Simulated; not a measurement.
# Mg2CdS: a trial structure relaxed, part 3 of 4

Aim: relax a trial structure of Mg2CdS and see where it ends.

DFT PBE, scalar-relativistic, plane waves, PAW.

### Step 4. Relaxation on the finer mesh

The end of the coarse run is made exact in the group found at a tolerance of 0.06 Å and reduced to its primitive cell.

File input.yaml:

```yaml
crystal:
  lattice:
    - [3.122911697, 0.0, 0.0]
    - [-1.5614558485, 2.7045208634, 0.0]
    - [0.0, 0.0, 11.1924232598]
  atoms:
    - { symbol: Mg, position: [0.0, 0.0, 0.7805869683] }
    - { symbol: Mg, position: [0.0, 0.0, 0.2194130317] }
    - { symbol: Cd, position: [0.0, 0.0, 0.5] }
    - { symbol: S, position: [0.0, 0.0, 0.0] }
basis:
  ecutwfc: 420
kpoints:
  mp_grid: { grid: [18, 18, 4] }
hamiltonian:
  xc: pbe
scf:
  occupations: { method: gaussian, width: 0.1 }
output:
  forces: true
  stress: true
  eigenvalues: true
  write_density: true
  write_potential: true
  elf: true
  volumetric_format: npy
relax:
  adjacent_minimum: "off"
  f_tol: 0.01
  max_steps: 80
  cell: { stress_tol: 0.05 }
```

On the command line:

```console
$ dft run input.yaml --threads 1 --pin off --max-ram 2560MiB --backend cpu --events-out ev --progress --plain --runs-dir out
```

Log:

```text
Warning: RAYON_NUM_THREADS=1 ignored (pool sized by the plan → 1); use --threads N
Engine: dft, aarch64-unknown-linux-gnu
Pseudopotentials: kind: paw
Pseudopotential: Mg, paw, valence charge 10, recommended cutoff 420 eV (normal), Mg.paw
Pseudopotential: Cd, paw, valence charge 20, recommended cutoff 420 eV (normal), Cd.paw
Pseudopotential: S, paw, valence charge 6, recommended cutoff 420 eV (normal), S.paw
Functional definition: PBE
  parameter kappa = 0.804
  parameter beta = 0.06672455060314922
  exchange = pbe_x(kappa = kappa, mu = beta*pi^2/3)
  correlation = pbe_c(beta = beta)
Crystal: 4 atoms, lattice volume = 94.531 Å³
Basis set: ecut = 420 eV, 1837 PW (Γ), exchange–correlation on 48×48×150 points (8 copies of the dense FFT grid, shifted against one another)
Bands: 28, of which v1, the nominal top of the filled ones, is band 23 counted from 1 (22 counted from 0)
Symmetry: 24 space group operations
Space group: P6/mmm (ITA 191), of the structure as read, at distance tolerance 4.6e-5 Å
k-points: 111 of 1296
Non-local potential: Mg, projectors of the file, l = 0: 3, l = 1: 2, l = 2: 1
Non-local potential: Cd, projectors of the file, l = 0: 3, l = 1: 2, l = 2: 2, l = 3: 1
Non-local potential: S, projectors of the file, l = 0: 2, l = 1: 2, l = 2: 2
PAW form: soft (Blöchl's): semilocal exchange-correlation on the pseudo side does not see the compensation charge
PAW one-centre angular grid: Mg, 110 points (default); XC on 64 Gauss nodes
PAW one-centre angular grid: Cd, 590 points (default); XC on 64 Gauss nodes
PAW one-centre angular grid: S, 110 points (default); XC on 64 Gauss nodes
Initial density: superposition of atomic densities (neutral atoms: chi_scale 0, normalization atom), corrected by the library's trained network
Initial wavefunctions: pseudopotential atomic-orbital guess
Functional: x = pbe(κ = 0.804, μ = 0.2195149727645171), c = pbe(β = 0.06672455060314922)
SCF iter   1: F=—  HF=-13003.561151 eV  |F-HF|=—  |Δ(HF+E_count)|=         —  Δρ=3.13e-3  dr2=3.94e-2  ethr=1.77e-3  ⟨swp⟩=6.1  Hψ=12864  notcnv=0
preconditioner: auto → Kerker (q_TF=auto, 2.420 Å⁻¹)  [metal: Δε(μ)=0.013 eV  Ē_g=9.338 eV  σ=0.100 eV  W_gap=0.07  n_scr=26 (ndim 8)  ℏωp=17.9 eV  f_vac=0.000  D(μ)=2.65/eV (n_scr^D=8)]
SCF iter   2: F=—  HF=-13003.557604 eV  |F-HF|=—  |Δ(HF+E_count)|=   3.55e-3  Δρ=1.73e-3  dr2=1.65e-2  ethr=8.57e-5  ⟨swp⟩=1.1  Hψ=4009  notcnv=0
SCF iter   3: F=—  HF=-13003.554977 eV  |F-HF|=—  |Δ(HF+E_count)|=   2.63e-3  Δρ=5.66e-4  dr2=3.60e-3  ethr=3.58e-5  ⟨swp⟩=1.2  Hψ=3092  notcnv=0
SCF iter   4: F=—  HF=-13003.554609 eV  |F-HF|=—  |Δ(HF+E_count)|=   3.68e-4  Δρ=1.39e-4  dr2=1.02e-4  ethr=7.82e-6  ⟨swp⟩=1.3  Hψ=3084  notcnv=0
SCF iter   5: F=—  HF=-13003.554604 eV  |F-HF|=—  |Δ(HF+E_count)|=   5.21e-6  Δρ=5.36e-5  dr2=1.17e-5  ethr=2.22e-7  ⟨swp⟩=2.4  Hψ=5119  notcnv=0
SCF iter   6: F=—  HF=-13003.554676 eV  |F-HF|=—  |Δ(HF+E_count)|=   7.24e-5  Δρ=1.97e-5  dr2=9.03e-7  ethr=2.54e-8  ⟨swp⟩=2.0  Hψ=4253  notcnv=0
SCF iter   7: F=-13003.554676 eV  HF=-13003.554676 eV  |F-HF|=2.58e-8  |Δ(HF+E_count)|=   1.68e-8  Δρ=5.69e-6  dr2=5.33e-8  ethr=2.17e-10  ⟨swp⟩=8.2  Hψ=20499  notcnv=0
SCF 1 converged in 7 iterations: F = -13003.554676 eV  dr2 = 5.33e-8
relax step   1: F+E_penalty+E_count = -13003.55467607 eV  Δ(F+E_penalty+E_count) = +0.000e0 eV  max|allowed force component| = 4.085e-2 eV/Å  Δτ_max = 0.0000 Å  P = +0.332 GPa  Ω = 94.531 Å³  (7 SCF iters, dr2 threshold 1.00e-7 eV, accepted)
Crystal: 4 atoms, lattice volume = 96.055 Å³
Basis set: ecut = 420 eV, 1873 PW (Γ), exchange–correlation on 48×48×150 points (8 copies of the dense FFT grid, shifted against one another)
Initial density: handed on by an earlier stage of this run
Initial wavefunctions: those handed on with the density
iter 1 solved again at ethr=2.61e-4 eV; its pass at ethr=3.10e-3 eV (dr2=1.20e-1 eV) is discarded
SCF iter   1: F=—  HF=-13003.577441 eV  |F-HF|=—  |Δ(HF+E_count)|=         —  Δρ=4.47e-3  dr2=1.19e-1  ethr=2.61e-4  ⟨swp⟩=1.0  Hψ=15647  notcnv=0
preconditioner: auto → Kerker (q_TF=auto, 2.413 Å⁻¹)  [metal: Δε(μ)=0.003 eV  Ē_g=9.261 eV  σ=0.100 eV  W_gap=0.02  n_scr=26 (ndim 8)  ℏωp=17.8 eV  f_vac=0.000  D(μ)=2.29/eV (n_scr^D=6)]
SCF iter   2: F=—  HF=-13003.567929 eV  |F-HF|=—  |Δ(HF+E_count)|=   9.51e-3  Δρ=1.36e-3  dr2=8.25e-3  ethr=2.60e-4  ⟨swp⟩=1.0  Hψ=3108  notcnv=0
SCF iter   3: F=—  HF=-13003.566915 eV  |F-HF|=—  |Δ(HF+E_count)|=   1.01e-3  Δρ=9.10e-4  dr2=1.42e-3  ethr=1.79e-5  ⟨swp⟩=1.0  Hψ=3109  notcnv=0
SCF iter   4: F=—  HF=-13003.566502 eV  |F-HF|=—  |Δ(HF+E_count)|=   4.13e-4  Δρ=1.71e-4  dr2=9.83e-5  ethr=3.08e-6  ⟨swp⟩=2.0  Hψ=4308  notcnv=0
SCF iter   5: F=—  HF=-13003.566572 eV  |F-HF|=—  |Δ(HF+E_count)|=   7.04e-5  Δρ=8.15e-5  dr2=1.16e-5  ethr=2.14e-7  ⟨swp⟩=2.0  Hψ=4205  notcnv=0
SCF iter   6: F=—  HF=-13003.566572 eV  |F-HF|=—  |Δ(HF+E_count)|=   3.43e-7  Δρ=2.71e-5  dr2=1.00e-6  ethr=2.51e-8  ⟨swp⟩=2.1  Hψ=4341  notcnv=0
SCF iter   7: F=—  HF=-13003.566572 eV  |F-HF|=—  |Δ(HF+E_count)|=   2.45e-8  Δρ=8.26e-6  dr2=6.06e-7  ethr=8.70e-10  ⟨swp⟩=9.3  Hψ=20984  notcnv=0
SCF iter   8: F=-13003.566572 eV  HF=-13003.566572 eV  |F-HF|=1.92e-8  |Δ(HF+E_count)|=   2.99e-8  Δρ=2.28e-6  dr2=2.39e-8  ethr=8.70e-10  ⟨swp⟩=7.2  Hψ=16647  notcnv=0
SCF 2 converged in 8 iterations: F = -13003.566572 eV  dr2 = 2.39e-8
relax step   2: F+E_penalty+E_count = -13003.56657225 eV  Δ(F+E_penalty+E_count) = -1.190e-2 eV  max|allowed force component| = 3.205e-2 eV/Å  Δτ_max = 0.0194 Å  P = -0.202 GPa  Ω = 96.055 Å³  energy of the carried Pulay correction = -1.598e-4 eV  (8 SCF iters, dr2 threshold 4.00e-7 eV, accepted)
Crystal: 4 atoms, lattice volume = 95.761 Å³
Basis set: ecut = 420 eV, 1885 PW (Γ), exchange–correlation on 48×48×150 points (8 copies of the dense FFT grid, shifted against one another)
iter 1 solved again at ethr=6.37e-5 eV; its pass at ethr=3.10e-3 eV (dr2=2.93e-2 eV) is discarded
SCF iter   1: F=—  HF=-13003.576149 eV  |F-HF|=—  |Δ(HF+E_count)|=         —  Δρ=3.16e-3  dr2=2.89e-2  ethr=6.37e-5  ⟨swp⟩=1.0  Hψ=15729  notcnv=0
preconditioner: auto → Kerker (q_TF=auto, 2.414 Å⁻¹)  [metal: Δε(μ)=0.014 eV  Ē_g=9.264 eV  σ=0.100 eV  W_gap=0.08  n_scr=26 (ndim 8)  ℏωp=17.8 eV  f_vac=0.000  D(μ)=2.39/eV (n_scr^D=6)]
SCF iter   2: F=—  HF=-13003.572730 eV  |F-HF|=—  |Δ(HF+E_count)|=   3.42e-3  Δρ=1.57e-3  dr2=7.02e-3  ethr=6.29e-5  ⟨swp⟩=1.1  Hψ=3114  notcnv=0
SCF iter   3: F=—  HF=-13003.571717 eV  |F-HF|=—  |Δ(HF+E_count)|=   1.01e-3  Δρ=8.00e-4  dr2=2.65e-3  ethr=1.53e-5  ⟨swp⟩=1.0  Hψ=3108  notcnv=0
SCF iter   4: F=—  HF=-13003.571320 eV  |F-HF|=—  |Δ(HF+E_count)|=   3.97e-4  Δρ=1.44e-4  dr2=1.41e-4  ethr=5.76e-6  ⟨swp⟩=1.2  Hψ=3133  notcnv=0
SCF iter   5: F=—  HF=-13003.571391 eV  |F-HF|=—  |Δ(HF+E_count)|=   7.13e-5  Δρ=4.18e-5  dr2=5.49e-6  ethr=3.07e-7  ⟨swp⟩=1.6  Hψ=3185  notcnv=0
SCF iter   6: F=—  HF=-13003.571391 eV  |F-HF|=—  |Δ(HF+E_count)|=   3.03e-7  Δρ=1.94e-5  dr2=7.16e-7  ethr=1.19e-8  ⟨swp⟩=2.7  Hψ=5451  notcnv=0
SCF iter   7: F=-13003.571391 eV  HF=-13003.571391 eV  |F-HF|=9.08e-9  |Δ(HF+E_count)|=   9.11e-8  Δρ=6.07e-6  dr2=4.03e-8  ethr=8.70e-10  ⟨swp⟩=9.2  Hψ=20218  notcnv=0
SCF 3 converged in 7 iterations: F = -13003.571391 eV  dr2 = 4.03e-8
relax step   3: F+E_penalty+E_count = -13003.57139069 eV  Δ(F+E_penalty+E_count) = -4.818e-3 eV  max|allowed force component| = 9.006e-2 eV/Å  Δτ_max = 0.0337 Å  P = +0.005 GPa  Ω = 95.761 Å³  energy of the carried Pulay correction = -1.292e-4 eV  (7 SCF iters, dr2 threshold 4.00e-7 eV, accepted)
Crystal: 4 atoms, lattice volume = 96.880 Å³
Basis set: ecut = 420 eV, 1909 PW (Γ), exchange–correlation on 48×48×150 points (8 copies of the dense FFT grid, shifted against one another)
iter 1 solved again at ethr=5.43e-4 eV; its pass at ethr=3.10e-3 eV (dr2=2.50e-1 eV) is discarded
SCF iter   1: F=—  HF=-13003.587713 eV  |F-HF|=—  |Δ(HF+E_count)|=         —  Δρ=5.48e-3  dr2=2.52e-1  ethr=5.43e-4  ⟨swp⟩=1.0  Hψ=16204  notcnv=0
preconditioner: auto → Kerker (q_TF=auto, 2.410 Å⁻¹)  [metal: Δε(μ)=0.006 eV  Ē_g=9.219 eV  σ=0.100 eV  W_gap=0.04  n_scr=26 (ndim 8)  ℏωp=17.7 eV  f_vac=0.000  D(μ)=2.44/eV (n_scr^D=6)]
SCF iter   2: F=—  HF=-13003.573233 eV  |F-HF|=—  |Δ(HF+E_count)|=   1.45e-2  Δρ=1.45e-3  dr2=2.39e-2  ethr=5.43e-4  ⟨swp⟩=1.0  Hψ=3108  notcnv=0
SCF iter   3: F=—  HF=-13003.571732 eV  |F-HF|=—  |Δ(HF+E_count)|=   1.50e-3  Δρ=8.25e-4  dr2=8.51e-3  ethr=5.19e-5  ⟨swp⟩=1.0  Hψ=3172  notcnv=0
SCF iter   4: F=—  HF=-13003.570787 eV  |F-HF|=—  |Δ(HF+E_count)|=   9.45e-4  Δρ=2.87e-4  dr2=2.14e-4  ethr=1.85e-5  ⟨swp⟩=1.1  Hψ=3119  notcnv=0
SCF iter   5: F=—  HF=-13003.570863 eV  |F-HF|=—  |Δ(HF+E_count)|=   7.61e-5  Δρ=1.20e-4  dr2=2.29e-5  ethr=4.64e-7  ⟨swp⟩=2.0  Hψ=4552  notcnv=0
SCF iter   6: F=—  HF=-13003.570864 eV  |F-HF|=—  |Δ(HF+E_count)|=   8.91e-7  Δρ=4.06e-5  dr2=2.06e-6  ethr=4.97e-8  ⟨swp⟩=2.8  Hψ=5619  notcnv=0
SCF iter   7: F=-13003.570864 eV  HF=-13003.570864 eV  |F-HF|=1.58e-8  |Δ(HF+E_count)|=   2.19e-7  Δρ=1.18e-5  dr2=1.21e-7  ethr=8.70e-10  ⟨swp⟩=10.0  Hψ=21746  notcnv=0
SCF 4 converged in 7 iterations: F = -13003.570864 eV  dr2 = 1.21e-7
relax step   4: F+E_penalty+E_count = -13003.57086446 eV  Δ(F+E_penalty+E_count) = +5.262e-4 eV  max|allowed force component| = 1.046e-1 eV/Å  Δτ_max = 0.0402 Å  P = +0.115 GPa  Ω = 96.880 Å³  energy of the carried Pulay correction = -2.452e-4 eV  (7 SCF iters, dr2 threshold 4.00e-7 eV, rejected (line search))
Crystal: 4 atoms, lattice volume = 96.262 Å³
iter 1 solved again at ethr=2.33e-4 eV; its pass at ethr=3.10e-3 eV (dr2=1.07e-1 eV) is discarded
SCF iter   1: F=—  HF=-13003.579380 eV  |F-HF|=—  |Δ(HF+E_count)|=         —  Δρ=3.61e-3  dr2=1.07e-1  ethr=2.33e-4  ⟨swp⟩=1.0  Hψ=13044  notcnv=0
preconditioner: auto → Kerker (q_TF=auto, 2.412 Å⁻¹)  [metal: Δε(μ)=0.012 eV  Ē_g=9.210 eV  σ=0.100 eV  W_gap=0.06  n_scr=26 (ndim 8)  ℏωp=17.8 eV  f_vac=0.000  D(μ)=3.01/eV (n_scr^D=26)]
SCF iter   2: F=—  HF=-13003.575358 eV  |F-HF|=—  |Δ(HF+E_count)|=   4.02e-3  Δρ=1.84e-3  dr2=3.58e-2  ethr=2.32e-4  ⟨swp⟩=1.0  Hψ=3108  notcnv=0
SCF iter   3: F=—  HF=-13003.573295 eV  |F-HF|=—  |Δ(HF+E_count)|=   2.06e-3  Δρ=3.99e-4  dr2=2.39e-3  ethr=7.79e-5  ⟨swp⟩=1.0  Hψ=3108  notcnv=0
SCF iter   4: F=—  HF=-13003.573112 eV  |F-HF|=—  |Δ(HF+E_count)|=   1.84e-4  Δρ=1.73e-4  dr2=5.49e-5  ethr=5.19e-6  ⟨swp⟩=1.1  Hψ=3116  notcnv=0
SCF iter   5: F=—  HF=-13003.573237 eV  |F-HF|=—  |Δ(HF+E_count)|=   1.25e-4  Δρ=7.74e-5  dr2=1.02e-5  ethr=1.19e-7  ⟨swp⟩=2.5  Hψ=5253  notcnv=0
SCF iter   6: F=—  HF=-13003.573240 eV  |F-HF|=—  |Δ(HF+E_count)|=   3.93e-6  Δρ=2.12e-5  dr2=1.40e-6  ethr=2.22e-8  ⟨swp⟩=2.0  Hψ=4319  notcnv=0
SCF iter   7: F=—  HF=-13003.573216 eV  |F-HF|=—  |Δ(HF+E_count)|=   2.40e-5  Δρ=7.69e-6  dr2=9.40e-8  ethr=3.04e-9  ⟨swp⟩=2.1  Hψ=3580  notcnv=0
SCF iter   8: F=—  HF=-13003.573216 eV  |F-HF|=—  |Δ(HF+E_count)|=   5.46e-9  Δρ=1.90e-6  dr2=4.67e-9  ethr=2.04e-10  ⟨swp⟩=2.9  Hψ=6060  notcnv=0
SCF iter   9: F=—  HF=-13003.573216 eV  |F-HF|=—  |Δ(HF+E_count)|=  1.18e-10  Δρ=4.66e-7  dr2=9.38e-10  ethr=1.02e-11  ⟨swp⟩=3.0  Hψ=5646  notcnv=0
SCF iter  10: F=-13003.573216 eV  HF=-13003.573216 eV  |F-HF|=1.46e-11  |Δ(HF+E_count)|=  7.09e-11  Δρ=9.55e-8  dr2=2.84e-11  ethr=1.00e-12  ⟨swp⟩=5.0  Hψ=14675  notcnv=0
SCF 5 converged in 10 iterations: F = -13003.573216 eV  dr2 = 2.84e-11
relax step   5: F+E_penalty+E_count = -13003.57321640 eV  Δ(F+E_penalty+E_count) = -1.826e-3 eV  max|allowed force component| = 5.342e-3 eV/Å  Δτ_max = 0.0201 Å  P = +0.013 GPa  Ω = 96.262 Å³  energy of the carried Pulay correction = -1.813e-4 eV  (10 SCF iters, accepted)
Initial wavefunctions: pseudopotential atomic-orbital guess (no wavefunctions were taken with the density)
iter 1 solved again at ethr=8.95e-8 eV; its pass at ethr=3.10e-3 eV (dr2=4.12e-5 eV) is discarded
SCF iter   1: F=—  HF=-13003.573233 eV  |F-HF|=—  |Δ(HF+E_count)|=         —  Δρ=5.91e-5  dr2=3.31e-7  ethr=8.95e-8  ⟨swp⟩=3.0  Hψ=20513  notcnv=0
preconditioner: auto → Kerker (q_TF=auto, 2.412 Å⁻¹)  [metal: Δε(μ)=0.039 eV  Ē_g=9.219 eV  σ=0.100 eV  W_gap=0.21  n_scr=26 (ndim 8)  ℏωp=17.8 eV  f_vac=0.000  D(μ)=2.45/eV (n_scr^D=6)]
SCF iter   2: F=—  HF=-13003.573353 eV  |F-HF|=—  |Δ(HF+E_count)|=   1.20e-4  Δρ=3.00e-5  dr2=8.69e-8  ethr=7.20e-10  ⟨swp⟩=2.0  Hψ=5548  notcnv=0
SCF iter   3: F=—  HF=-13003.573356 eV  |F-HF|=—  |Δ(HF+E_count)|=   3.23e-6  Δρ=4.47e-6  dr2=7.42e-9  ethr=1.89e-10  ⟨swp⟩=2.0  Hψ=5275  notcnv=0
SCF iter   4: F=—  HF=-13003.573356 eV  |F-HF|=—  |Δ(HF+E_count)|=   4.91e-8  Δρ=6.66e-7  dr2=1.81e-10  ethr=1.61e-11  ⟨swp⟩=2.3  Hψ=4238  notcnv=0
SCF iter   5: F=—  HF=-13003.573356 eV  |F-HF|=—  |Δ(HF+E_count)|=  1.46e-10  Δρ=2.17e-7  dr2=9.30e-11  ethr=1.00e-12  ⟨swp⟩=6.2  Hψ=13412  notcnv=0
SCF iter   6: F=-13003.573356 eV  HF=-13003.573356 eV  |F-HF|=7.28e-12  |Δ(HF+E_count)|=  5.46e-11  Δρ=4.27e-8  dr2=7.39e-12  ethr=1.00e-12  ⟨swp⟩=4.0  Hψ=12974  notcnv=0
SCF 6 converged in 6 iterations: F = -13003.573356 eV  dr2 = 7.39e-12
relax step   6: F+E_penalty+E_count = -13003.57335610 eV  Δ(F+E_penalty+E_count) = -1.397e-4 eV  max|allowed force component| = 5.350e-3 eV/Å  Δτ_max = 0.0000 Å  P = +0.012 GPa  Ω = 96.262 Å³  stress off target by 3.25e-2 GPa  SCF on the basis re-selected at this cell (its energy is not comparable with the rows above)  (6 SCF iters)
basis re-selected at this cell: Δ(F+E_penalty+E_count) = -1.397e-4 eV, ΔP = -0.001 GPa vs the last step (what re-selecting the basis moved, of the pressure what is left beyond the Pulay correction that the steps carried, after the strain that the cell walked since its last selection, with what the two solves' SCF thresholds leave and, on support functions, any second-order correction that the steps lacked; it is no measure of the basis error at this ecutwfc). This SCF's stress stands 3.25e-2 GPa from its target on what of the cell is left free (relax.cell.stress_tol is 5.00e-2 GPa) and its largest allowed force component is 5.35e-3 eV/Å (relax.f_tol is 1.00e-2 eV/Å): within both
SCF converged after 6 iterations
Free energy (F): -13003.573356 eV
Harris-Foulkes:  -13003.573356 eV  (|F-HF|=7.28e-12)
Internal energy: -13003.561107 eV  (E = F + TS)
E sigma→0 (E₀):  -13003.567232 eV
Entropy (-TS):   -0.012249 eV (-3.062 meV/atom)
Fermi energy:    6.705522 eV
--- Per-component energies (eV) ---
  E_band       = -1233.321996
  E_kinetic    = 759.343187
  E_local      = -8156.153562  (includes V_loc(G=0)·N_el)
  E_nonlocal   = 252.517225
  E_hartree    = 3446.307375
  E_xc         = -329.258516
  E_vxc        = -380.456195  (∫ρ·V_xc dr)
  E_paw        = -5267.979239  (= ΣΔE_a)
  E_vpaw       = -601.187302  (= ΣTr[D̂ρ^β])
  E_aug_tail   = 0.000006  (compensation charges beyond the density's cutoff)
  E_ewald      = -3708.337585
  E_smearing   = -0.012249  (= −TS)
  E_closure    = -0.000000  (closes the sum)
  Σ components = -13003.573356   (vs F -13003.573356, Δ=0.00e0)
--- Forces (eV/Å), atoms counted from 1 ---
  atom   1  Mg     0.00000000     0.00000000     0.00534986
  atom   2  Mg     0.00000000     0.00000000    -0.00534986
  atom   3  Cd    -0.00000000     0.00000000     0.00000000
  atom   4  S      0.00000000     0.00000000     0.00000000
  max |Σ_I F_I| component: 2.63e-31 eV/Å
--- Stress (GPa, compression-positive) ---
        0.001994       0.000000       0.000000
        0.000000       0.001994      -0.000000
        0.000000      -0.000000       0.032543
  P = ⅓ Tr σ = 0.0122 GPa (0.122 kbar)
--- Band table (eV; the first three rows and the last of 111) ---
  k-point 0: bands = ["-95.9675", "-69.3634", "-69.3634", "-57.0397", "-56.9982", "-56.9982", "-36.1214", "-36.1214", "-36.1214", "-36.1214", "-36.0910", "-36.0909", "-6.5064", "-2.3169", "-1.9658", "-1.9658", "-1.5954", "-1.5954", "0.1368", "0.7073", "3.5657", "3.8537", "7.8355", "7.8355", "8.5033", "10.6921", "15.0461", "15.9478"]
  k-point 1: bands = ["-95.9675", "-69.3634", "-69.3634", "-57.0398", "-56.9982", "-56.9982", "-36.1214", "-36.1214", "-36.1214", "-36.1214", "-36.0910", "-36.0909", "-6.5064", "-2.3173", "-1.9658", "-1.9658", "-1.5954", "-1.5954", "0.0205", "0.9901", "2.7280", "4.8168", "7.7461", "7.8355", "7.8355", "11.5602", "14.8697", "15.1907"]
  k-point 2: bands = ["-95.9675", "-69.3634", "-69.3634", "-57.0398", "-56.9982", "-56.9982", "-36.1214", "-36.1214", "-36.1214", "-36.1214", "-36.0910", "-36.0909", "-6.5063", "-2.3176", "-1.9658", "-1.9658", "-1.5954", "-1.5954", "-0.0564", "1.3509", "2.1748", "5.5946", "6.9342", "7.8355", "7.8355", "12.6588", "13.8165", "15.0974"]
  k-point 110: bands = ["-95.9660", "-69.3613", "-69.3613", "-57.0375", "-57.0128", "-57.0128", "-36.1380", "-36.1380", "-36.1380", "-36.1380", "-36.0878", "-36.0877", "-4.6680", "-1.9286", "-1.9286", "-1.8033", "-1.8033", "-1.7810", "3.5854", "3.5854", "3.8438", "6.8103", "7.3119", "7.3119", "8.6274", "8.6274", "8.6371", "9.3071"]
--- Relaxed structure (5 steps of the walk, 4 accepted, 1 SCFs on fresh bases) ---
  F+E_penalty+E_count = -13003.57335610 eV   max|allowed force component| = 5.350e-3 eV/Å   (the final SCF, on the basis selected at the relaxed cell)
  cell:  # Å, volume = 96.2621 Å³
    - [3.192255608410634, 0.0, 0.0]
    - [-1.596127804205317, 2.7645744522569586, 1.9057013840312506e-35]
    - [0.0, 7.886578648958357e-35, 10.907610041716069]
  atoms:
    - { symbol: Mg, position: [-1.4964203630604864e-35, -2.0051415928063836e-35, 0.7776365373079565] }
    - { symbol: Mg, position: [-1.7029789465817076e-35, 6.652897539137943e-36, 0.2223634626920434] }
    - { symbol: Cd, position: [1.1083433492044792e-35, -5.21568622406285e-36, 0.5] }
    - { symbol: S, position: [2.0910559604377144e-35, 1.861420461298874e-35, 0.0] }
```

It took 1.8 min on 1 thread of Arm Neoverse V1, shared host; peak memory 0.52 GiB.

Relaxation path:

```
step  energy from step 1 (eV/cell)  largest force component (eV/Å)  pressure (GPa)  volume (Å³)
   1                        0.0000                          0.0408            0.33        94.53
   2                       -0.0119                          0.0321           -0.20        96.06
   3                       -0.0167                          0.0901            0.00        95.76
   4                       -0.0162                          0.1046            0.11        96.88
   5                       -0.0185                          0.0053            0.01        96.26
   6                       -0.0187                          0.0053            0.01        96.26
```

Step 1 is the start. Step 6 repeats the geometry before it on a plane-wave basis chosen anew for that cell, so its energy need not be comparable with the rows above. Step 4 was tried and not accepted.

|  | before | after | change |
| --- | --- | --- | --- |
| a (Å) | 3.123 | 3.192 | +2.2 % |
| b (Å) | 3.123 | 3.192 | +2.2 % |
| c (Å) | 11.192 | 10.908 | -2.5 % |
| volume (Å³/atom) | 23.63 | 24.07 | +1.8 % |
| shortest distance (Å) | 2.456 | 2.425 | -1.2 % |
| space group (0.01 Å) | P6/mmm | P6/mmm | same |

Forces and stress were held to the start's 24 operations: a distortion of lower symmetry was not tested.

Density in a lattice plane of the grid's cell (edges 3.19 and 10.91 Å, at 0.000 of the third edge), which holds Mg and Cd and S.

Ten even steps from '0' (-0.02 e/Å³) to '9' (25.52 e/Å³):
```
00000000
00000000
00000000
72000002
61000001
00000000
00000000
00000000
31000001
95000005
31000001
00000000
00000000
00000000
61000001
72000002
00000000
00000000
00000000
00000000
```
Columns run along the first of these edges and rows up along the second, over one cell in 8 and 20 even steps from the bottom left corner. Atoms in the plane (fractional): Mg at (1.00, 0.78), Mg at (1.00, 0.22), Cd at (0.00, 0.50), S at (0.00, 1.00).

ELF in the same plane.

Ten even steps from ' ' (0.02) to '@' (0.91):
```
##@@@@++..++@@@@
@@%%**::  ::**%%
      ......    
--==  ::++::  ==
--==  --##--  ==
    ..++++++..  
------::::::----
::::::......::::
++==::......::==
@@##--......--##
++==::......::==
::::::......::::
------::::::----
    ..++++++..  
--==  --##--  ==
--==  ::++::  ==
      ......    
@@%%**::  ::**%%
##@@@@++..++@@@@
  ==@@**..**@@==
```
Columns run along the first of these edges and rows up along the second, over one cell in 8 and 20 even steps from the bottom left corner. Atoms in the plane (fractional): Mg at (1.00, 0.78), Mg at (1.00, 0.22), Cd at (0.00, 0.50), S at (0.00, 1.00).

Both are smooth fields of the valence electrons: close to the nuclei they are not physical.

Maxima of ELF outside the ion cores: 0.89 in the shell around S, 0.8 Å from S; 0.71 between the atoms, 1.8 Å from Mg; 0.70 on the Mg–Mg line, 1.6 Å from Mg.

[end of part 3 of 4]
